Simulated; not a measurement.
# FePt3: the cost of one run

Computed with an electronic-structure code (DFT PBEsol, scalar-relativistic, plane waves, PAW, unless a step's input says otherwise).

1 further run of the same task is left out (set aside as unsound or not needed). Runs told in other sessions of the task aren't counted.

## (1) The system as given

It takes space group Pm-3m (No. 221, cubic). The conventional cell has a = 3.993 Å, b = 3.993 Å, c = 3.993 Å, α = 90.00°, β = 90.00°, γ = 90.00°. Around In (site symmetry m-3m) lie 12 Pt at 2.82 Å. Around Pt (site symmetry 4/mmm) lie 4 In at 2.82 Å and 8 Pt at 2.82 Å.

Coordinates:

```cif
data_structure
_symmetry_space_group_name_H-M 'P 1'
_symmetry_Int_Tables_number 1
_cell_length_a 3.9929
_cell_length_b 3.9929
_cell_length_c 3.9929
_cell_angle_alpha 90.000
_cell_angle_beta 90.000
_cell_angle_gamma 90.000
_cell_volume 63.66
loop_
_atom_site_label
_atom_site_type_symbol
_atom_site_fract_x
_atom_site_fract_y
_atom_site_fract_z
_atom_site_occupancy
In1 In 0.00000 0.00000 0.00000 1
Pt1 Pt 0.50000 0.50000 0.00000 1
Pt2 Pt 0.00000 0.50000 0.50000 1
Pt3 Pt 0.50000 0.00000 0.50000 1
```

It is the result of an earlier relaxation at this level (volume 15.91 Å³/atom; gap on the mesh: none (metal)).

## (2) Swap In → Fe

The start of FePt3: fractional positions of relaxed InPt3, cell scaled by 0.988, a guess from tabulated radii. Atoms that may carry a moment start with parallel spins.

## (3) Probe: one point at the start (FePt3)

input.yaml

```yaml
crystal:
  lattice:
    - [3.9436446777, 0.0, 0.0]
    - [0.0, 3.9436446777, 0.0]
    - [0.0, 0.0, 3.9436446777]
  atoms:
    - { symbol: Fe, position: [0.0, 0.0, 0.0], spin: 4.0 }
    - { symbol: Pt, position: [0.5, 0.5, 0.0] }
    - { symbol: Pt, position: [0.0, 0.5, 0.5] }
    - { symbol: Pt, position: [0.5, 0.0, 0.5] }
basis:
  ecutwfc: 420
kpoints:
  mp_grid: { grid: [4, 4, 4] }
hamiltonian:
  xc: pbesol
scf:
  occupations: { method: gaussian, width: 0.1 }
  lower_state_search: "off"
output:
  forces: true
  stress: true
  eigenvalues: true
  populations: true
magnetization:
  spin_polarized: true
```

On the command line:

```console
$ dft run input.yaml --threads 1 --pin off --max-ram 2560MiB --backend cpu --events-out ev --progress --plain --runs-dir out
```

Q: Estimate wall time and peak memory on 1 thread of Arm Neoverse N1, shared host.

About 11 s, with a peak of 0.33 GiB.
